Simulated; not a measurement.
# CaV4Br12: the cost of one run

Computed with an electronic-structure code (DFT PBE+D3(BJ), scalar-relativistic, plane waves, PAW, unless a step's input says otherwise).

1 further run of the same task is left out (it didn't finish).

## Step 1: The system as given

The structure is hexagonal, space group P6_3/mmc (No. 194). The conventional cell has a = 9.281 Å, b = 9.281 Å, c = 3.349 Å, α = 90.00°, β = 90.00°, γ = 120.00°. Around V (site symmetry -6m2) lie 6 Br at 2.55 Å. Around Br (site symmetry mm2) lie 2 V at 2.55 Å.

Structure file:

```
CELL_PARAMETERS angstrom
9.28107 0.00000 0.00000
-4.64054 8.03765 0.00000
0.00000 0.00000 3.34909
ATOMIC_POSITIONS crystal
V 0.66667 0.33333 0.25000
V 0.33333 0.66667 0.75000
Br 0.42775 0.21388 0.75000
Br 0.78612 0.21388 0.75000
Br 0.78612 0.57225 0.75000
Br 0.57225 0.78612 0.25000
Br 0.21388 0.78612 0.25000
Br 0.21388 0.42775 0.25000
```

It goes back to an entry of the Materials Project, which need not be the stable form.

This cell was relaxed beforehand with the same method: volume 31.23 Å³/atom, gap on the mesh none (metal), site moments up to 1.8 μB.

Its energy, with the smearing taken to zero, is -22531.9248 eV for the 8-atom cell on a 6×6×10 mesh; differences below count from it.

## Step 2: Next: 1 Ca put on empty site 1 in a repeat of 2 host cells

The empty site lies 3.54 Å from the nearest host atom; the cell of 2 host cells is widened for the start only if the site is tight.

The cell holds 4 V, 12 Br, 1 Ca: a = 9.281 Å, b = 9.281 Å, c = 6.698 Å, α = 90.00°, β = 90.00°, γ = 120.00°.

## Step 3: Quick check of gap, pressure and forces

input.yaml reads:

```yaml
crystal:
  lattice:
    - [9.2810744312, 0.0, 0.0]
    - [-4.6405372156, 8.0376462318, 0.0]
    - [0.0, 0.0, 6.698173863]
  atoms:
    - { symbol: V, position: [0.6666666667, 0.3333333333, 0.125], spin: 2.0 }
    - { symbol: V, position: [0.6666666667, 0.3333333333, 0.625], spin: 2.0 }
    - { symbol: V, position: [0.3333333333, 0.6666666667, 0.375], spin: 2.0 }
    - { symbol: V, position: [0.3333333333, 0.6666666667, 0.875], spin: 2.0 }
    - { symbol: Br, position: [0.427751624, 0.213875812, 0.375] }
    - { symbol: Br, position: [0.427751624, 0.213875812, 0.875] }
    - { symbol: Br, position: [0.786124188, 0.213875812, 0.375] }
    - { symbol: Br, position: [0.786124188, 0.213875812, 0.875] }
    - { symbol: Br, position: [0.786124188, 0.572248376, 0.375] }
    - { symbol: Br, position: [0.786124188, 0.572248376, 0.875] }
    - { symbol: Br, position: [0.572248376, 0.786124188, 0.125] }
    - { symbol: Br, position: [0.572248376, 0.786124188, 0.625] }
    - { symbol: Br, position: [0.213875812, 0.786124188, 0.125] }
    - { symbol: Br, position: [0.213875812, 0.786124188, 0.625] }
    - { symbol: Br, position: [0.213875812, 0.427751624, 0.125] }
    - { symbol: Br, position: [0.213875812, 0.427751624, 0.625] }
    - { symbol: Ca, position: [0.0, 0.0, 0.0] }
basis:
  ecutwfc: 420
kpoints:
  mp_grid: { grid: [3, 3, 4] }
hamiltonian:
  xc: pbe
  dispersion: d3bj
scf:
  occupations: { method: gaussian, width: 0.1 }
  lower_state_search: "off"
output:
  forces: true
  stress: true
  eigenvalues: true
  populations: true
magnetization:
  spin_polarized: true
```

Started as:

```sh
$ dft run input.yaml --threads 2 --pin off --max-ram 5120MiB --backend cpu --events-out ev --progress --plain --runs-dir out
```

What time and memory should one allow on 2 threads of AMD EPYC 7R43 (Zen 3), shared host?

About 2.4 min, with a peak of 1.4 GiB.
